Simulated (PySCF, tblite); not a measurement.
**C₆H₁₅B₂N: geometry, infrared bands and NMR shifts**

What infrared bands and NMR shifts should C₆H₁₅B₂N (`CB[C@@H](B(C)N)C1CC1`) show?

Programs: tblite 0.8.0 and PySCF 2.14.0, with density-fitted response routines of our own. Each step states its level of theory. These are calculated values for one molecule in the gas phase, unless marked as measured. Atoms count from 0, in the outputs and in this text.

## (1) Starting geometry

24 atoms, charge 0, multiplicity 1; geometry from: force field or distance geometry start.

Bonds of the start (Å): C0–B1 1.59, B1–C2 1.60, C2–B3 1.61, B3–C4 1.58, B3–N5 1.53, C2–C6 1.53, C6–C7 1.52, C7–C8 1.51, C8–C6 1.53, C0–H9 1.10, C0–H10 1.11, C0–H11 1.12, B1–H12 1.17, C2–H13 1.11, C4–H14 1.12, C4–H15 1.10, C4–H16 1.11, N5–H17 1.05, N5–H18 1.04, C6–H19 1.11, C7–H20 1.12, C7–H21 1.11, C8–H22 1.12, C8–H23 1.10.

## (2) Geometry optimisation with GFN2-xTB

The job: settings as JSON, then the geometry in Å.

```
{"job": {"kind": "relax", "xc": "GFN2-xTB", "basis": "xTB"}, "charge": 0, "multiplicity": 1}
C     -0.762800     1.639400     2.352300
B     -0.324400     1.425100     0.837700
C     -0.074400    -0.056900     0.283600
B     -1.103100    -0.335400    -0.929000
C     -1.054700     0.495600    -2.269700
N     -2.132000    -1.459500    -0.771500
C      1.370300    -0.201000    -0.202400
C      1.925400    -1.619300    -0.177000
C      2.374600    -0.626200     0.871900
H     -0.015800     1.207200     3.039900
H     -0.873700     2.726600     2.554900
H     -1.752400     1.142100     2.525500
H     -0.141900     2.359700     0.161000
H     -0.306400    -0.775900     1.093100
H     -2.035300     1.004000    -2.433800
H     -0.851300    -0.185900    -3.113500
H     -0.257200     1.272500    -2.231000
H     -1.973800    -2.136200    -1.553700
H     -3.071900    -1.030400    -0.899200
H      1.783900     0.456600    -0.989100
H      1.231700    -2.403200     0.209300
H      2.679900    -1.828100    -0.960900
H      1.961100    -0.806300     1.896500
H      3.392600    -0.244700     0.712700
```

Launch:

```bash
$ OMP_NUM_THREADS=1 python probes_run.py task.json out
```

The driver reads the jobs from task.json and runs them one after another.

The log of the run:

```text
step      E/eV     max force
  0    -702.42106    1.440
  1    -702.65874    0.946
  2    -702.80885    0.661
  3    -702.84109    0.470
  4    -702.86807    0.303
  5    -702.87789    0.294
  6    -702.89261    0.181
  7    -702.89774    0.143
  8    -702.90124    0.096
  9    -702.90314    0.097
 10    -702.90511    0.094
 11    -702.90715    0.127
 12    -702.90944    0.136
 13    -702.91130    0.086
 14    -702.91255    0.076
 15    -702.91345    0.059
 16    -702.91426    0.062
 17    -702.91500    0.050
 18    -702.91561    0.059
 19    -702.91613    0.055
 20    -702.91673    0.055
 21    -702.91742    0.059
 22    -702.91810    0.054
 23    -702.91872    0.066
 24    -702.91940    0.073
 25    -702.92026    0.068
 26    -702.92125    0.066
 27    -702.92220    0.065
 28    -702.92307    0.068
 29    -702.92408    0.079
 30    -702.92551    0.088
 31    -702.92744    0.095
 32    -702.92995    0.129
 33    -702.93365    0.172
 34    -702.94062    0.248
 35    -702.95332    0.444
 36    -702.96981    0.536
 37    -702.98534    1.102
 38    -703.04577    0.869
 39    -703.09918    0.681
 40    -703.15351    1.469
 41    -703.23744    1.452
 42    -703.32322    0.954
 43    -703.42905    1.749
 44    -703.48836    1.103
 45    -703.59655    1.028
 46    -703.66321    0.942
 47    -703.69860    0.520
 48    -703.73399    0.403
 49    -703.76822    0.446
 50    -703.80172    0.387
 51    -703.82887    0.450
 52    -703.84725    0.409
 53    -703.85976    0.321
 54    -703.86905    0.165
 55    -703.87307    0.139
 56    -703.87627    0.123
 57    -703.87965    0.162
 58    -703.88351    0.131
 59    -703.88618    0.128
 60    -703.88847    0.107
 61    -703.89075    0.129
 62    -703.89298    0.130
 63    -703.89478    0.108
 64    -703.89641    0.077
 65    -703.89838    0.098
 66    -703.90085    0.119
 67    -703.90339    0.122
 68    -703.90561    0.107
 69    -703.90774    0.116
 70    -703.91018    0.156
 71    -703.91279    0.147
 72    -703.91499    0.121
 73    -703.91668    0.090
 74    -703.91833    0.083
 75    -703.92016    0.107
 76    -703.92168    0.091
 77    -703.92268    0.075
 78    -703.92342    0.078
 79    -703.92422    0.067
 80    -703.92511    0.073
 81    -703.92593    0.064
 82    -703.92656    0.053
 83    -703.92707    0.048
 84    -703.92760    0.050
 85    -703.92820    0.070
 86    -703.92884    0.063
 87    -703.92946    0.062
 88    -703.93005    0.055
 89    -703.93063    0.053
 90    -703.93122    0.056
 91    -703.93188    0.074
 92    -703.93263    0.078
 93    -703.93344    0.055
 94    -703.93426    0.066
 95    -703.93509    0.071
 96    -703.93597    0.089
 97    -703.93713    0.090
 98    -703.93844    0.070
 99    -703.93985    0.076
100    -703.94102    0.085
101    -703.94251    0.099
102    -703.94432    0.104
103    -703.94702    0.113
104    -703.94848    0.085
105    -703.94936    0.055
106    -703.94965    0.059
107    -703.94988    0.087
108    -703.95026    0.037
109    -703.95046    0.025
110    -703.95065    0.025
111    -703.95076    0.028
112    -703.95105    0.027
113    -703.95129    0.027
114    -703.95148    0.023
115    -703.95161    0.025
116    -703.95175    0.029
117    -703.95194    0.036
118    -703.95219    0.037
119    -703.95245    0.033
120    -703.95270    0.037
121    -703.95299    0.041
122    -703.95337    0.055
123    -703.95385    0.074
124    -703.95427    0.063
125    -703.95461    0.045
126    -703.95485    0.036
127    -703.95530    0.052
128    -703.95579    0.071
129    -703.95660    0.067
130    -703.95735    0.063
131    -703.95802    0.060
132    -703.95842    0.057
133    -703.95876    0.069
134    -703.95916    0.036
135    -703.95944    0.024
136    -703.95959    0.026
137    -703.95973    0.032
138    -703.95991    0.027
139    -703.96011    0.023
140    -703.96025    0.023
141    -703.96034    0.019
142    -703.96042    0.018
143    -703.96050    0.017
144    -703.96058    0.021
145    -703.96065    0.017
146    -703.96071    0.016
147    -703.96079    0.017
148    -703.96088    0.029
149    -703.96096    0.033
150    -703.96104    0.026
151    -703.96109    0.013
152    -703.96114    0.013
153    -703.96119    0.015
154    -703.96124    0.017
155    -703.96130    0.013
156    -703.96136    0.015
157    -703.96142    0.012
158    -703.96147    0.015
159    -703.96151    0.014
160    -703.96154    0.014
161    -703.96158    0.014
162    -703.96163    0.013
163    -703.96167    0.014
164    -703.96172    0.016
165    -703.96178    0.014
166    -703.96182    0.011
167    -703.96185    0.010
```

The steps of the relaxation: (not every step is listed)

```
step  energy from step 0 (eV)  largest force (eV/Å)
   0                   0.0000                1.4398
   1                  -0.2377                0.9462
   2                  -0.3878                0.6610
   3                  -0.4200                0.4696
   4                  -0.4470                0.3029
   5                  -0.4568                0.2937
   6                  -0.4715                0.1811
   7                  -0.4767                0.1434
   8                  -0.4802                0.0964
  23                  -0.4977                0.0663
  38                  -0.6247                0.8688
  53                  -1.4387                0.3211
  68                  -1.4846                0.1067
  83                  -1.5060                0.0478
  98                  -1.5174                0.0698
 113                  -1.5302                0.0273
 128                  -1.5347                0.0711
 143                  -1.5394                0.0171
 158                  -1.5404                0.0152
 162                  -1.5406                0.0129
 163                  -1.5406                0.0140
 164                  -1.5407                0.0155
 165                  -1.5407                0.0140
 166                  -1.5408                0.0110
 167                  -1.5408                0.0098
```

Close pairs (by a distance rule), those that changed most:

```
  bond  before (Å)  after (Å)  change (Å)
 B3–N5       1.532      1.385      -0.147
N5–H17       1.046      1.007      -0.040
C8–H22       1.119      1.080      -0.039
 B1–C2       1.602      1.566      -0.036
C7–H20       1.116      1.080      -0.036
N5–H18       1.041      1.006      -0.035
C0–H11       1.121      1.087      -0.034
 C6–C8       1.531      1.498      -0.032
```

The next job starts from the end point, and lists it.

## (3) Infrared spectrum with GFN2-xTB

The job: settings as JSON, then the geometry in Å.

```
{"job": {"kind": "ir", "xc": "GFN2-xTB", "basis": "xTB"}, "charge": 0, "multiplicity": 1}
C     -1.293426     1.523085     2.133899
B     -0.197681     1.343239     1.014533
C      0.073382    -0.050677     0.354036
B     -1.056520    -0.179514    -0.792453
C     -0.776806     0.269830    -2.286221
N     -2.296222    -0.693007    -0.451154
C      1.473320    -0.224556    -0.205803
C      1.998264    -1.597820    -0.496985
C      2.553444    -0.808521     0.653019
H     -0.846461     1.934062     3.038984
H     -2.045837     2.247457     1.823083
H     -1.810814     0.608306     2.413228
H      0.389630     2.291995     0.648507
H     -0.111526    -0.860348     1.066246
H     -1.645272     0.159692    -2.932940
H      0.032783    -0.306502    -2.728308
H     -0.469083     1.312787    -2.323684
H     -3.053272    -0.800055    -1.106054
H     -2.546303    -0.978781     0.480657
H      1.774356     0.563232    -0.884173
H      1.364054    -2.442067    -0.269879
H      2.623377    -1.750634    -1.364482
H      2.297537    -1.121882     1.654426
H      3.557340    -0.419558     0.569075
```

The log of the run:

```text
mode    cm-1     km/mol
  1      27.2      1.20
  2      50.6      0.25
  3      62.3      1.61
  4      90.2      0.33
  5     108.4      1.59
  6     139.9      0.63
  7     156.8      1.07
  8     159.6      0.07
  9     265.9      0.28
 10     310.5      0.23
 11     365.2      0.61
 12     395.5      1.47
 13     418.6      1.86
 14     438.0      0.48
 15     547.6      3.44
 16     604.3    180.80
 17     626.1      6.37
 18     712.9      3.35
 19     787.7      0.88
 20     806.0      1.07
 21     823.0     61.95
 22     831.6      6.13
 23     855.7      5.04
 24     865.9     65.84
 25     885.0     13.75
 26     902.4      9.93
 27     965.2     16.93
 28     991.6     31.95
 29    1010.7     10.71
 30    1022.9     30.28
 31    1063.4     22.25
 32    1072.8     70.55
 33    1081.2     78.86
 34    1114.9     10.00
 35    1121.7     96.62
 36    1151.5    175.82
 37    1160.6      5.32
 38    1188.6    151.47
 39    1246.6      8.37
 40    1269.7     18.53
 41    1370.1    135.98
 42    1383.6     26.45
 43    1393.0     28.37
 44    1402.9     51.82
 45    1446.2      0.49
 46    1493.6      0.40
 47    1494.9      2.42
 48    1499.2      4.37
 49    1499.9      1.38
 50    1508.2      0.64
 51    1542.0    116.43
 52    2603.1    149.73
 53    2933.6     47.61
 54    2998.2     31.09
 55    3012.7     34.13
 56    3019.6     71.73
 57    3023.7     35.53
 58    3029.4     43.94
 59    3037.1     13.36
 60    3049.8     30.77
 61    3076.8      8.74
 62    3080.1     26.27
 63    3081.4     41.26
 64    3098.8    106.46
 65    3476.7      0.02
 66    3513.8      2.49
```

Which atoms move in the most intense modes:

```
cm⁻¹  km/mol                                   atoms
 604   180.8             H18 45 %, H17 31 %, N5 21 %
1122    96.6              H19 20 %, B1 16 %, C2 15 %
1152   175.8                       B3 50 %, H13 11 %
1189   151.5    B1 26 %, C2 15 %, H12 13 %, H13 12 %
1370   136.0                        B3 51 %, N5 12 %
1542   116.4             H17 37 %, H18 37 %, N5 19 %
2603   149.7                                H12 92 %
3099   106.5  H23 24 %, H20 24 %, H22 22 %, H21 17 %
```

## (4) Shielding tensors: PBE0/pcSseg-1

Same as in step 3 but for these lines:

```diff
@@ -1,2 +1,2 @@
-{"job": {"kind": "ir", "xc": "GFN2-xTB", "basis": "xTB"}, "charge": 0, "multiplicity": 1}
+{"job": {"kind": "nmr", "xc": "PBE0", "basis": "pcSseg-1"}, "charge": 0, "multiplicity": 1}
 C     -1.293426     1.523085     2.133899
```

Method: GIAO PBE0/pcSseg-1 NMR shielding, non-relativistic, gas phase.

The log of the run:

```text
coarse grid: 19056 points
cycle   1  E = -341.5278810300  dE =  9.543e-01  |g| = 6.290e-01  |ddm| = 4.197e+00
cycle   2  E = -341.5109306141  dE =  1.695e-02  |g| = 6.952e-01  |ddm| = 1.206e+00
cycle   3  E = -341.6333026829  dE = -1.224e-01  |g| = 4.692e-02  |ddm| = 6.749e-01
cycle   4  E = -341.6336481125  dE = -3.454e-04  |g| = 2.905e-02  |ddm| = 7.102e-02
cycle   5  E = -341.6338458078  dE = -1.977e-04  |g| = 4.484e-03  |ddm| = 2.575e-02
cycle   6  E = -341.6338501747  dE = -4.367e-06  |g| = 1.106e-03  |ddm| = 5.076e-03
final grid: 181240 points
cycle   7  E = -341.6809902106  dE = -6.863e-05  |g| = 1.100e-02  |ddm| = 4.298e-02
cycle   8  E = -341.6809814872  dE =  8.723e-06  |g| = 1.264e-02  |ddm| = 2.144e-02
cycle   9  E = -341.6810213766  dE = -3.989e-05  |g| = 6.719e-04  |ddm| = 1.141e-02
cycle  10  E = -341.6810214734  dE = -9.679e-08  |g| = 2.598e-04  |ddm| = 8.733e-04
cycle  11  E = -341.6810214894  dE = -1.608e-08  |g| = 3.797e-05  |ddm| = 2.446e-04
cycle  12  E = -341.6810214898  dE = -3.259e-10  |g| = 1.353e-05  |ddm| = 5.384e-05
converged SCF energy = -341.6810214898

GIAO shielding tensors (ppm)
atom      isotropic    diamagn.    paramagn.     s11        s22        s33       span
  0 C      170.272     252.924     -82.652    149.050    179.814    181.951     32.900
  1 B       12.937     192.133    -179.196    -64.308    -14.976    118.097    182.405
  2 C      123.188     254.531    -131.343     80.811    124.357    164.396     83.585
  3 B       56.408     194.189    -137.781     22.654     35.069    111.502     88.848
  4 C      179.591     253.405     -73.814    166.927    178.282    193.562     26.635
  5 N      154.423     317.581    -163.158     70.807    188.599    203.862    133.055
  6 C      171.255     246.695     -75.441    145.897    155.991    211.876     65.980
  7 C      180.850     254.371     -73.521    148.460    176.755    217.335     68.874
  8 C      178.332     255.652     -77.320    146.172    175.459    213.365     67.193
  9 H       30.721      29.157       1.565     27.192     28.151     36.820      9.628
 10 H       30.822      29.638       1.185     27.345     28.701     36.421      9.076
 11 H       30.799      33.565      -2.765     27.579     31.489     33.330      5.751
 12 H       23.905      32.236      -8.331     16.603     26.903     28.209     11.605
 13 H       30.604      37.292      -6.688     25.749     30.566     35.498      9.750
 14 H       31.740      30.876       0.864     27.527     29.549     38.143     10.615
 15 H       30.771      32.414      -1.643     25.881     31.072     35.361      9.480
 16 H       31.276      32.438      -1.162     26.935     30.347     36.546      9.612
 17 H       27.759      30.964      -3.205     22.590     24.856     35.831     13.241
 18 H       27.814      33.638      -5.824     22.757     26.263     34.422     11.665
 19 H       30.288      33.881      -3.593     24.402     28.266     38.196     13.794
 20 H       32.036      32.947      -0.911     26.810     29.458     39.840     13.030
 21 H       31.320      31.144       0.175     25.995     26.643     41.321     15.327
 22 H       32.036      32.960      -0.923     26.158     29.840     40.110     13.952
 23 H       31.228      31.119       0.109     25.271     26.958     41.453     16.182
```

Wall time 47 s (1 thread of Arm Neoverse V2, shared host); peak memory 1.1 GiB.

Shifts follow as δ = σ(reference) − σ, with reference shieldings (ppm) from runs at the same level and on the same kind of geometry: 1H TMS 31.72, 13C TMS 186.9, 15N NH3 267.7, 11B BF3·OEt2 100.1. The references are single molecules in the gas phase, so shifts against H2O, NH3, PH3, H3PO4 or CFCl3 are not on the usual liquid scales and can be off by tens of ppm. Atoms listed in one row are averaged.

```
        atoms                               environment  σ (ppm)  δ (ppm)  δ scaled to CDCl3
           C2                      sp3 CH bonded to 2 B    123.2     63.7               60.3
           C0                 methyl carbon bonded to B    170.3     16.7               14.3
           C6                three-membered-ring carbon    171.3     15.7               13.4
           C8                three-membered-ring carbon    178.3      8.6                6.5
           C4                 methyl carbon bonded to B    179.6      7.3                5.2
           C7                three-membered-ring carbon    180.9      6.1                4.0
          H12         hydrogen on a boron bonded to 2 C    23.91     7.81                  –
     H17, H18        hydrogen on a nitrogen bonded to B    27.79     3.93                  –
          H19  hydrogen on a three-membered-ring carbon    30.29     1.43               1.45
          H13       hydrogen on an sp3 CH bonded to 2 B    30.60     1.11               1.15
 H9, H10, H11   hydrogen on a methyl carbon bonded to B    30.78     0.94               0.99
          H23  hydrogen on a three-membered-ring carbon    31.23     0.49               0.57
H14, H15, H16   hydrogen on a methyl carbon bonded to B    31.26     0.45               0.53
          H21  hydrogen on a three-membered-ring carbon    31.32     0.40               0.48
          H20  hydrogen on a three-membered-ring carbon    32.04    -0.32              -0.20
          H22  hydrogen on a three-membered-ring carbon    32.04    -0.32              -0.20
           B1                    boron bonded to 2 C, H     12.9     87.1                  –
           B3                    boron bonded to 2 C, N     56.4     43.7                  –
           N5                 nitrogen bonded to B, 2 H    154.4    113.3                  –
```

The scaled column applies a straight-line fit of computed shieldings to shifts measured in CDCl3 (root-mean-square error 0.16 ppm for H, 1.9 ppm for C).

Charges from the same density, by scheme (e):

```
atoms  Mulliken    IAO  Hirshfeld  ESP fit
   C0     -0.52  -0.57      -0.20    -0.69
   B1      0.34   0.20       0.17     0.64
   C2     -0.53  -0.37      -0.16    -0.76
   B3      0.46   0.29       0.18     0.72
   C4     -0.51  -0.57      -0.20    -0.62
   N5     -0.43  -0.53      -0.23    -1.01
   C6     -0.27  -0.11      -0.03     0.17
   C7     -0.19  -0.31      -0.10    -0.25
   C8     -0.18  -0.30      -0.10    -0.44
```

Mayer bond orders: C0–B1 1.05, B1–C2 0.99, C2–B3 0.89, B3–C4 1.03, B3–N5 1.38, C2–C6 1.01, C6–C7 0.96, C7–C8 0.98, C8–C6 0.97.

Ring of atoms C6, C7, C8: NICS(0) -43.8, NICS(1) -8.8, NICS(1)zz -22.5 ppm (means of both faces).

In rings of three or four atoms NICS is ruled by the nearby σ bonds, so it says little on aromaticity.

## (5) Outcome

| quantity | value |
| --- | --- |
| strongest single infrared mode (GFN2-xTB) | 604 cm⁻¹, 181 km/mol |
| zero-point energy (GFN2-xTB) | 128.3 kcal/mol |
| 13C shifts against TMS (PBE0/pcSseg-1) | 63.7, 16.7, 15.7, 8.6, 7.3, 6.1 ppm |
| 1H shifts against TMS (PBE0/pcSseg-1, means over atoms taken as alike) | 7.81, 3.93, 1.43, 1.11, 0.94, 0.49, 0.45, 0.40, -0.32, -0.32 ppm |
| 11B shifts against BF3·OEt2 (PBE0/pcSseg-1) | 87.1, 43.7 ppm |
| 15N shifts against NH3 (PBE0/pcSseg-1) | 113.3 ppm |

Over 167 steps the energy fell by 1.541 eV; of the close pairs, B3–N5 changed most, 1.532 to 1.385 Å. No mode is imaginary among the 66: a minimum at this level. The strongest single mode, at 604 cm⁻¹, moves mainly H18 and H17. Unscaled tight-binding wavenumbers are off by several per cent, some by more. Its intensities can rank the bands wrongly. At PBE0/pcSseg-1: The widest tensor belongs to B1: span 182 ppm, with a paramagnetic part of -179 ppm.
